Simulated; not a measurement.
# Cs2Pt: the cost of one run

Program: an electronic-structure code. Level of theory: DFT PBE, scalar-relativistic, plane waves, PAW. These are calculated values, not measurements.

**1. The structure to begin with**

It takes space group P6/mmm (No. 191, hexagonal). Conventional cell: a = 4.926 Å, b = 4.926 Å, c = 5.319 Å, α = 90.00°, β = 90.00°, γ = 120.00°. Cs (site symmetry -6m2) is surrounded by 3 Cs at 2.84 Å. Pt (site symmetry 6/mmm) is surrounded by 12 Cs at 3.89 Å.

As a file:

```cif
data_structure
_symmetry_space_group_name_H-M 'P6/mmm'
_symmetry_Int_Tables_number 191
_cell_length_a 4.9261
_cell_length_b 4.9261
_cell_length_c 5.3189
_cell_angle_alpha 90.000
_cell_angle_beta 90.000
_cell_angle_gamma 120.000
_cell_volume 111.78
loop_
_atom_site_label
_atom_site_type_symbol
_atom_site_symmetry_multiplicity
_atom_site_Wyckoff_symbol
_atom_site_fract_x
_atom_site_fract_y
_atom_site_fract_z
_atom_site_occupancy
Cs1 Cs 2 d 0.33333 0.66667 0.50000 1
Pt1 Pt 1 a 0.00000 0.00000 0.00000 1
```

This is candidate A: AlB2 type (P6/mmm, No. 191).

(A quick probe on a coarse mesh, which set the mesh and smearing, is not shown.)

**3. Rough relaxation on the coarse mesh (candidate A)**

The input, input.yaml:

```yaml
crystal:
  lattice:
    - [4.9261294893, 0.0, 0.0]
    - [-2.4630647446, 4.2661532801, 0.0]
    - [0.0, 0.0, 5.3189105781]
  atoms:
    - { symbol: Cs, position: [0.3333333333, 0.6666666667, 0.5] }
    - { symbol: Cs, position: [0.6666666667, 0.3333333333, 0.5] }
    - { symbol: Pt, position: [0.0, 0.0, 0.0] }
basis:
  ecutwfc: 420
kpoints:
  mp_grid: { grid: [6, 6, 4] }
hamiltonian:
  xc: pbe
scf:
  occupations: { method: gaussian, width: 0.1 }
  lower_state_search: "off"
output:
  forces: true
  stress: true
  eigenvalues: true
relax:
  adjacent_minimum: "off"
  f_tol: 0.04
  max_steps: 70
  cell: { stress_tol: 0.4 }
```

Started as:

```console
$ dft run input.yaml --threads 1 --pin off --max-ram 2560MiB --backend cpu --events-out ev --progress --plain --runs-dir out
```

Q: Estimate wall time and peak memory on 1 thread of Intel Xeon Platinum 8488C (Sapphire Rapids), shared host.

About 38 s, with a peak of 0.44 GiB.
